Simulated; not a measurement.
# CCSD(T)/6-31G(d) (spherical functions) run of GaSiH4OF (SMILES [F][GaH][O][SiH3])

What is the energy change on altering one bond length of GaSiH4OF at CCSD(T)/6-31G* (spherical functions)? 

Program for the calculation: unnamed code.

130 further runs of the same task are left out: 3 that didn't finish, 127 set aside as unsound or not needed.

### Step 1. The molecule

GaSiH4OF: 8 atoms, total charge 0, spin state singlet. SMILES: `[F][GaH][O][SiH3]`. Geometry: relaxed at PBE0-D4/def2-TZVP. This is one conformer, not always the lowest.

Bond lengths: F1–Ga2 1.751 Å, Ga2–O3 1.763 Å, O3–Si4 1.639 Å, Ga2–H5 1.537 Å, Si4–H6 1.485 Å, Si4–H7 1.487 Å, Si4–H8 1.487 Å. Angles: F1–Ga2–O3 113.0°, Ga2–O3–Si4 138.2°, F1–Ga2–H5 121.9°, O3–Ga2–H5 125.1°, O3–Si4–H6 108.0°, O3–Si4–H7 111.0°, O3–Si4–H8 111.0°, H6–Si4–H7 109.1°, H6–Si4–H8 109.1°, H7–Si4–H8 108.7°.

### Step 2. The energy at CCSD(T)/6-31G(d) (spherical functions)

run.yaml

```yaml
crystal:
  periodic: [false, false, false]
  atoms:
    - {symbol: F, position_ang: [0.857100, 1.472000, 1.846200]}
    - {symbol: Ga, position_ang: [1.323900, 1.220200, 0.177500]}
    - {symbol: O, position_ang: [0.322200, 0.024800, -0.644000]}
    - {symbol: Si, position_ang: [-0.952800, -0.945800, -0.299100]}
    - {symbol: H, position_ang: [2.493100, 1.984200, -0.463100]}
    - {symbol: H, position_ang: [-1.287500, -1.717200, -1.523200]}
    - {symbol: H, position_ang: [-0.618600, -1.894300, 0.796900]}
    - {symbol: H, position_ang: [-2.137300, -0.143800, 0.108800]}
basis:
  gaussian:
    orbitals: 6-31G_st_-spherical.json
correlation:
  method: ccsd_t
  frozen_orbitals: {F: 1, Ga: 9, H: 0, O: 1, Si: 5}
accuracy: high
scf:
  omitted_lower_state_checks: [cluster_reference, increment]
```

The basis set 6-31G* is read from a file made from the Basis Set Exchange's data (not shown).

Command:

```sh
$ dft run run.yaml --threads 1 --pin off --max-ram 3480MiB --events-out events.jsonl --progress --plain --runs-dir runs
```

The program printed:

```text
Warning: RAYON_NUM_THREADS=1 ignored (pool sized by the plan → 1); use --threads N
Functional definition: HF
  name "HF"
  exchange = exact_x
  correlation = 0
these checks for a lower state are left out or cut short: cluster_reference, increment
1863 factors; integrals over basis functions are off by at most 4.5e-9 eV
mean field evaluation 1: about -64992.9113 eV, gradient 4.6e1 eV
mean field evaluation 2: about -64993.0209 eV, gradient 4.6e1 eV
mean field evaluation 4: about -64997.3732 eV, gradient 2.9e0 eV
mean field evaluation 8: about -64997.4148 eV, gradient 2.1e-1 eV
mean field evaluation 16: about -64997.4150 eV, gradient 2.3e-8 eV
mean field -64997.41501299 eV, -2388.6109448971 hartree, gradient 2.3e-8 eV, S^2 0.000000; 0 other end points of the search recorded, 0 dependent functions left out
16 core orbitals not correlated: weight in the atoms' cores, before any rotation towards them, 1.000 or more for the frozen orbitals, at most 0.000 for the correlated occupied ones
reference -64997.41501299 eV, -2388.6109448971 hartree; 17, 17 occupied and 53, 53 virtual orbitals, 1863 factors
second order -18.15219121 eV of doubles, -0.00000000 eV of singles
cycle   1  -17.61043578 eV  change    5.4e-1 eV  update   1.2e-1
cycle   2  -18.19886433 eV  change   -5.9e-1 eV  update   3.8e-2
cycle   3  -18.34274658 eV  change   -1.4e-1 eV  update   2.1e-2
cycle   4  -18.32776290 eV  change    1.5e-2 eV  update   4.5e-3
cycle   5  -18.32433357 eV  change    3.4e-3 eV  update   2.2e-3
cycle   6  -18.32543496 eV  change   -1.1e-3 eV  update   6.9e-4
cycle   7  -18.32524876 eV  change    1.9e-4 eV  update   2.4e-4
cycle   8  -18.32512368 eV  change    1.3e-4 eV  update   8.1e-5
cycle   9  -18.32514443 eV  change   -2.1e-5 eV  update   2.6e-5
cycle  10  -18.32516983 eV  change   -2.5e-5 eV  update   8.9e-6
cycle  11  -18.32516478 eV  change    5.0e-6 eV  update   3.3e-6
cycle  12  -18.32516664 eV  change   -1.9e-6 eV  update   1.3e-6
cycle  13  -18.32516734 eV  change   -7.0e-7 eV  update   4.8e-7
cycle  14  -18.32516743 eV  change   -8.9e-8 eV  update   1.9e-7
cycle  15  -18.32516757 eV  change   -1.4e-7 eV  update   7.5e-8
cycle  16  -18.32516763 eV  change   -6.1e-8 eV  update   3.5e-8
cycle  17  -18.32516721 eV  change    4.2e-7 eV  update   1.2e-7
cycle  18  -18.32516720 eV  change    1.0e-8 eV  update   3.0e-8
cycle  19  -18.32516717 eV  change    2.6e-8 eV  update   1.1e-8
cycle  20  -18.32516717 eV  change   2.3e-11 eV  update   3.7e-9
perturbative correction -0.38107479 eV, -0.0140042402 hartree
Total energy: -65016.12125495 eV, -2389.2983866096 hartree
Checks for a lower state left out: cluster_reference, increment
```

Wall time 19 s (1 thread of Intel Xeon Platinum 8488C (Sapphire Rapids), shared host); peak memory 0.45 GiB.

### Step 3. The distorted shape

in.yaml

```yaml
crystal:
  periodic: [false, false, false]
  atoms:
    - {symbol: F, position_ang: [1.048378, 1.617611, 1.794457]}
    - {symbol: Ga, position_ang: [1.515178, 1.365811, 0.125757]}
    - {symbol: O, position_ang: [0.513478, 0.170411, -0.695743]}
    - {symbol: Si, position_ang: [-0.952800, -0.945800, -0.299100]}
    - {symbol: H, position_ang: [2.684378, 2.129811, -0.514843]}
    - {symbol: H, position_ang: [-1.287500, -1.717200, -1.523200]}
    - {symbol: H, position_ang: [-0.618600, -1.894300, 0.796900]}
    - {symbol: H, position_ang: [-2.137300, -0.143800, 0.108800]}
basis:
  gaussian:
    orbitals: 6-31G_st_-spherical.json
correlation:
  method: ccsd_t
  frozen_orbitals: {F: 1, Ga: 9, H: 0, O: 1, Si: 5}
accuracy: high
scf:
  omitted_lower_state_checks: [cluster_reference, increment]
```

The basis set 6-31G* is read from a file made from the Basis Set Exchange's data (not shown).

Command:

```sh
$ dft run in.yaml --threads 1 --pin off --max-ram 3480MiB --events-out events.jsonl --progress --plain --runs-dir runs
```

The program printed:

```text
Warning: RAYON_NUM_THREADS=1 ignored (pool sized by the plan → 1); use --threads N
[... 4 set-up lines as earlier in the session ...]
these checks for a lower state are left out or cut short: cluster_reference, increment
1853 factors; integrals over basis functions are off by at most 7.0e-9 eV
mean field evaluation 1: about -64991.8536 eV, gradient 4.8e1 eV
mean field evaluation 2: about -64991.9577 eV, gradient 4.8e1 eV
mean field evaluation 4: about -64996.6462 eV, gradient 3.6e0 eV
mean field evaluation 8: about -64996.6970 eV, gradient 3.5e-1 eV
mean field evaluation 16: about -64996.6974 eV, gradient 1.7e-8 eV
mean field -64996.69735556 eV, -2388.5845714732 hartree, gradient 1.8e-8 eV, S^2 0.000000; 0 other end points of the search recorded, 0 dependent functions left out
16 core orbitals not correlated: weight in the atoms' cores, before any rotation towards them, 1.000 or more for the frozen orbitals, at most 0.000 for the correlated occupied ones
reference -64996.69735556 eV, -2388.5845714732 hartree; 17, 17 occupied and 53, 53 virtual orbitals, 1853 factors
second order -18.36755593 eV of doubles, -0.00000000 eV of singles
cycle   1  -17.75389170 eV  change    6.1e-1 eV  update   1.3e-1
cycle   2  -18.37387521 eV  change   -6.2e-1 eV  update   4.2e-2
cycle   3  -18.53715278 eV  change   -1.6e-1 eV  update   2.3e-2
cycle   4  -18.51971348 eV  change    1.7e-2 eV  update   5.1e-3
cycle   5  -18.51657860 eV  change    3.1e-3 eV  update   2.5e-3
cycle   6  -18.51798924 eV  change   -1.4e-3 eV  update   8.1e-4
cycle   7  -18.51772830 eV  change    2.6e-4 eV  update   3.1e-4
cycle   8  -18.51758443 eV  change    1.4e-4 eV  update   1.0e-4
cycle   9  -18.51762169 eV  change   -3.7e-5 eV  update   3.8e-5
cycle  10  -18.51765472 eV  change   -3.3e-5 eV  update   1.5e-5
cycle  11  -18.51764476 eV  change    1.0e-5 eV  update   5.6e-6
cycle  12  -18.51764791 eV  change   -3.2e-6 eV  update   2.4e-6
cycle  13  -18.51764936 eV  change   -1.5e-6 eV  update   8.5e-7
cycle  14  -18.51764961 eV  change   -2.5e-7 eV  update   3.7e-7
cycle  15  -18.51765000 eV  change   -3.9e-7 eV  update   1.5e-7
cycle  16  -18.51765009 eV  change   -8.8e-8 eV  update   6.4e-8
cycle  17  -18.51765007 eV  change    1.6e-8 eV  update   3.6e-8
cycle  18  -18.51764957 eV  change    5.0e-7 eV  update   1.3e-7
cycle  19  -18.51764955 eV  change    2.1e-8 eV  update   3.3e-8
cycle  20  -18.51764952 eV  change    3.4e-8 eV  update   1.2e-8
cycle  21  -18.51764951 eV  change    2.8e-9 eV  update   4.6e-9
cycle  22  -18.51764951 eV  change    1.6e-9 eV  update   1.7e-9
perturbative correction -0.40801304 eV, -0.0149942028 hartree
Total energy: -65015.62301812 eV, -2389.2800767439 hartree
Checks for a lower state left out: cluster_reference, increment
```

Wall time 25 s (1 thread of Intel Xeon Platinum 8488C (Sapphire Rapids), shared host); peak memory 0.46 GiB.

### Step 4. Summary of results

At CCSD(T)/6-31G* (spherical functions), 16 core orbitals frozen:

| quantity | value |
| --- | --- |
| first shape: total energy | -2389.29839 Eh |
| first shape: correlation energy (16 core orbitals frozen) | -687.4 mEh |
| first shape: (T) correction | -14.00 mEh |
| first shape: T1 diagnostic | 0.015 |
| distorted shape: total energy | -2389.28008 Eh |
| distorted shape: correlation energy (16 core orbitals frozen) | -695.5 mEh |
| distorted shape: (T) correction | -14.99 mEh |
| distorted shape: T1 diagnostic | 0.016 |
| energy change with the O3–Si4 bond stretched from 1.639 to 1.885 Å | 0.498 eV |

What this shows: With the O3–Si4 bond stretched from 1.639 to 1.885 Å the energy rises by 0.50 eV (11.5 kcal/mol). The first shape isn't relaxed at this level, so the change isn't measured from a minimum. The triples (first shape) make up 2.0 % of the correlation energy. The triples (distorted shape) make up 2.2 % of the correlation energy.
